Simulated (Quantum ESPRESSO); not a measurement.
Input of a Quantum ESPRESSO 7.5 run:

Contents of pw.in:

```
&CONTROL
  calculation = 'scf'
  prefix = 'pwscf'
  outdir = './tmp'
  pseudo_dir = './pseudo'
  tprnfor = .true.
  tstress = .true.
  disk_io = 'low'
/
&SYSTEM
  ibrav = 0
  celldm(1) = 8
  nat = 4
  ntyp = 2
  ecutwfc = 45
  ecutrho = 360
  nbnd = 26
  occupations = 'smearing'
  smearing = 'fd'
  degauss = 0.00367493
/
&ELECTRONS
  conv_thr = 8d-10
  electron_maxstep = 120
  mixing_beta = 0.5
/
ATOMIC_SPECIES
Se    78.9710 se_pbesol_v1.uspp.F.UPF
Ti    47.8670 ti_pbesol_v1.4.uspp.F.UPF
CELL_PARAMETERS alat
  0.8406919096929   0.0000000000000   0.0000000000000
 -0.4203459548464   0.7280605505575   0.0000000000000
  0.0000000000000   0.0000000000000   1.4692620618965
ATOMIC_POSITIONS crystal
Se     0.6666666667    0.3333333333    0.7500000000
Se     0.3333333333    0.6666666667    0.2500000000
Ti     0.0000000000    0.0000000000    0.5000000000
Ti     0.0000000000    0.0000000000    0.0000000000
K_POINTS automatic
9 9 5 0 0 0
```

bands.in

```
&CONTROL
  calculation = 'bands'
  prefix = 'pwscf'
  outdir = './tmp'
  pseudo_dir = './pseudo'
  disk_io = 'low'
  verbosity = 'high'
/
&SYSTEM
  ibrav = 0
  celldm(1) = 8
  nat = 4
  ntyp = 2
  ecutwfc = 45
  ecutrho = 360
  nbnd = 26
  occupations = 'smearing'
  smearing = 'fd'
  degauss = 0.00367493
/
&ELECTRONS
  conv_thr = 1d-08
  electron_maxstep = 120
  mixing_beta = 0.5
  diago_full_acc = .true.
  startingwfc = 'random'
/
ATOMIC_SPECIES
Se    78.9710 se_pbesol_v1.uspp.F.UPF
Ti    47.8670 ti_pbesol_v1.4.uspp.F.UPF
CELL_PARAMETERS alat
  0.8406919096929   0.0000000000000   0.0000000000000
 -0.4203459548464   0.7280605505575   0.0000000000000
  0.0000000000000   0.0000000000000   1.4692620618965
ATOMIC_POSITIONS crystal
Se     0.6666666667    0.3333333333    0.7500000000
Se     0.3333333333    0.6666666667    0.2500000000
Ti     0.0000000000    0.0000000000    0.5000000000
Ti     0.0000000000    0.0000000000    0.0000000000
K_POINTS crystal
60
 0.0000000000  0.0000000000  0.0000000000 1
 0.0625000000  0.0000000000  0.0000000000 1
 0.1250000000  0.0000000000  0.0000000000 1
 0.1875000000  0.0000000000  0.0000000000 1
 0.2500000000  0.0000000000  0.0000000000 1
 0.3125000000  0.0000000000  0.0000000000 1
 0.3750000000  0.0000000000  0.0000000000 1
 0.4375000000  0.0000000000  0.0000000000 1
 0.5000000000  0.0000000000  0.0000000000 1
 0.4583333333  0.0833333333  0.0000000000 1
 0.4166666667  0.1666666667  0.0000000000 1
 0.3750000000  0.2500000000  0.0000000000 1
 0.3333333333  0.3333333333  0.0000000000 1
 0.2962962963  0.2962962963  0.0000000000 1
 0.2592592593  0.2592592593  0.0000000000 1
 0.2222222222  0.2222222222  0.0000000000 1
 0.1851851852  0.1851851852  0.0000000000 1
 0.1481481481  0.1481481481  0.0000000000 1
 0.1111111111  0.1111111111  0.0000000000 1
 0.0740740741  0.0740740741  0.0000000000 1
 0.0370370370  0.0370370370  0.0000000000 1
 0.0000000000  0.0000000000  0.0000000000 1
 0.0000000000  0.0000000000  0.1250000000 1
 0.0000000000  0.0000000000  0.2500000000 1
 0.0000000000  0.0000000000  0.3750000000 1
 0.0000000000  0.0000000000  0.5000000000 1
 0.0625000000  0.0000000000  0.5000000000 1
 0.1250000000  0.0000000000  0.5000000000 1
 0.1875000000  0.0000000000  0.5000000000 1
 0.2500000000  0.0000000000  0.5000000000 1
 0.3125000000  0.0000000000  0.5000000000 1
 0.3750000000  0.0000000000  0.5000000000 1
 0.4375000000  0.0000000000  0.5000000000 1
 0.5000000000  0.0000000000  0.5000000000 1
 0.4666666667  0.0666666667  0.5000000000 1
 0.4333333333  0.1333333333  0.5000000000 1
 0.4000000000  0.2000000000  0.5000000000 1
 0.3666666667  0.2666666667  0.5000000000 1
 0.3333333333  0.3333333333  0.5000000000 1
 0.3030303030  0.3030303030  0.5000000000 1
 0.2727272727  0.2727272727  0.5000000000 1
 0.2424242424  0.2424242424  0.5000000000 1
 0.2121212121  0.2121212121  0.5000000000 1
 0.1818181818  0.1818181818  0.5000000000 1
 0.1515151515  0.1515151515  0.5000000000 1
 0.1212121212  0.1212121212  0.5000000000 1
 0.0909090909  0.0909090909  0.5000000000 1
 0.0606060606  0.0606060606  0.5000000000 1
 0.0303030303  0.0303030303  0.5000000000 1
 0.0000000000  0.0000000000  0.5000000000 1
 0.5000000000  0.0000000000  0.5000000000 1
 0.5000000000  0.0000000000  0.3750000000 1
 0.5000000000  0.0000000000  0.2500000000 1
 0.5000000000  0.0000000000  0.1250000000 1
 0.5000000000  0.0000000000  0.0000000000 1
 0.3333333333  0.3333333333  0.0000000000 1
 0.3333333333  0.3333333333  0.1250000000 1
 0.3333333333  0.3333333333  0.2500000000 1
 0.3333333333  0.3333333333  0.3750000000 1
 0.3333333333  0.3333333333  0.5000000000 1
```

Potentials or basis: GBRV 1.5 PBEsol.

Command:

```console
$ OMP_NUM_THREADS=1 mpirun -n 2 pw.x -nk 2 -in pw.in > pw.out
$ OMP_NUM_THREADS=1 mpirun -n 2 pw.x -nk 2 -in bands.in > bands.out
```

Problem. Estimate the pressure.

Solution. -0.7 GPa.

Problem. What does it give for the band gap on the k mesh?

Solution. None (metal or under the smearing width).

Levels at the corners of the path, in eV from the Fermi level:
```tsv
point	band 16	band 17	band 18	band 19	band 20	band 21
Γ	-1.66	-1.66	-0.46	-0.46	-0.43	-0.43
M	-3.38	-2.06	-0.30	0.68	1.10	1.29
K	-4.52	0.14	0.35	0.35	0.51	0.51
Γ	-1.66	-1.66	-0.46	-0.46	-0.43	-0.43
A	-3.40	0.10	0.10	0.10	0.10	0.12
L	-4.00	-1.06	-1.06	1.23	1.23	1.44
H	-4.66	-0.30	-0.30	0.79	0.79	1.47
A	-3.40	0.10	0.10	0.10	0.10	0.12
L	-4.00	-1.06	-1.06	1.23	1.23	1.44
M	-3.38	-2.06	-0.30	0.68	1.10	1.29
K	-4.52	0.14	0.35	0.35	0.51	0.51
H	-4.66	-0.30	-0.30	0.79	0.79	1.47
```

Cost: the PBEsol band structure behind this (4 atoms in its input) took 87 s of wall time on 2 MPI ranks of Arm Neoverse V2. The host was shared with other jobs.
